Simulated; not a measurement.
This script for the interaction energy of a dimer with the counterpoise correction of ClH3SSi, SMILES S[SiH2]Cl with the program, Python API holds a mistake.

The script, `clh3ssi.py`:
```python
import dft as az

params = {
    'basis_set': 'def2-SVP',
    'method': 'mp2',
}

FIRST = [
    ('S', (-0.9114, -1.3236, 0.0381)),
    ('Si', (0.6771, 0.017, 0.5882)),
    ('Cl', (-0.0148, 1.9017, 0.724)),
    ('H', (-1.4487, -0.5612, -0.9039)),
    ('H', (1.6978, -0.0339, -0.4464)),
]
SECOND = [
    ('S', (2.6893, -0.7119, -5.1198)),
    ('Si', (1.6416, -0.1133, -3.3403)),
    ('Cl', (-0.0043, -1.2427, -3.0851)),
    ('H', (1.6262, -0.8279, -5.9032)),
    ('H', (1.2378, 1.2754, -3.4922)),
]

def energy(atoms, ghosts=()):
    molecule = az.Crystal.molecule()
    for symbol, xyz in atoms:
        molecule = molecule.atom(symbol, xyz)
    calc = (
        molecule.calculation()
        .basis(gaussian=params['basis_set'])
        .correlation(params['method'])
    )
    deck = calc.input()
    if ghosts:
        deck = deck.set(az.key.basis.gaussian.ghost_atoms, [{'symbol': s, 'position_ang': list(xyz)} for s, xyz in ghosts])
    return az.Session.from_dict(deck).plan().execute().report['free_energy_ev']


def main() -> None:
    both = energy(FIRST + SECOND)
    alone = energy(FIRST) + energy(SECOND)
    ghosted = energy(FIRST, SECOND) + energy(SECOND, FIRST)
    print(f'dimer {both:.6f} eV')
    print(f'interaction, uncorrected   {(both - alone):8.3f} eV')
    print(f'interaction, counterpoise  {(both - ghosted):8.3f} eV')
    print(f'basis-set superposition    {(alone - ghosted):8.3f} eV')


if __name__ == '__main__':
    main()
```

```console
$ python clh3ssi.py
dimer -62430.005576 eV
interaction, uncorrected      0.545 eV
interaction, counterpoise     0.689 eV
basis-set superposition       0.144 eV
```

No error stopped it. What is wrong with the input all the same?

The fault: an atom is missing. The correction:

```diff
--- before
+++ after
@@ -8,14 +8,16 @@
 FIRST = [
-    ('S', (-0.9114, -1.3236, 0.0381)),
-    ('Si', (0.6771, 0.017, 0.5882)),
-    ('Cl', (-0.0148, 1.9017, 0.724)),
-    ('H', (-1.4487, -0.5612, -0.9039)),
-    ('H', (1.6978, -0.0339, -0.4464)),
+    ('S', (-1.0977, -1.2436, -0.2746)),
+    ('Si', (0.4908, 0.097, 0.2755)),
+    ('Cl', (-0.2011, 1.9817, 0.4113)),
+    ('H', (-1.635, -0.4812, -1.2166)),
+    ('H', (1.5115, 0.0461, -0.759)),
+    ('H', (0.9315, -0.4, 1.5634)),
 ]
 SECOND = [
-    ('S', (2.6893, -0.7119, -5.1198)),
-    ('Si', (1.6416, -0.1133, -3.3403)),
-    ('Cl', (-0.0043, -1.2427, -3.0851)),
-    ('H', (1.6262, -0.8279, -5.9032)),
-    ('H', (1.2378, 1.2754, -3.4922)),
+    ('S', (2.4882, -0.7087, -5.4188)),
+    ('Si', (1.4405, -0.1101, -3.6393)),
+    ('Cl', (-0.2054, -1.2395, -3.3841)),
+    ('H', (1.4251, -0.8247, -6.2022)),
+    ('H', (1.0367, 1.2786, -3.7911)),
+    ('H', (2.4045, -0.3313, -2.5801)),
 ]
```

With that change:

`python clh3ssi.py` gives:
```text
dimer -62465.439836 eV
interaction, uncorrected      0.132 eV
interaction, counterpoise     0.282 eV
basis-set superposition       0.151 eV
```

Caveats:
- Total energies depend on the basis set; only differences at equal settings carry meaning.
- The dimer is a generated trial pose of unrelaxed monomers, not a minimum, so the figure is no binding energy, and the basis set is small.
- Finished in 10 s on 1 thread of Arm Neoverse V1, on a shared host, peak memory 0.4 GiB.
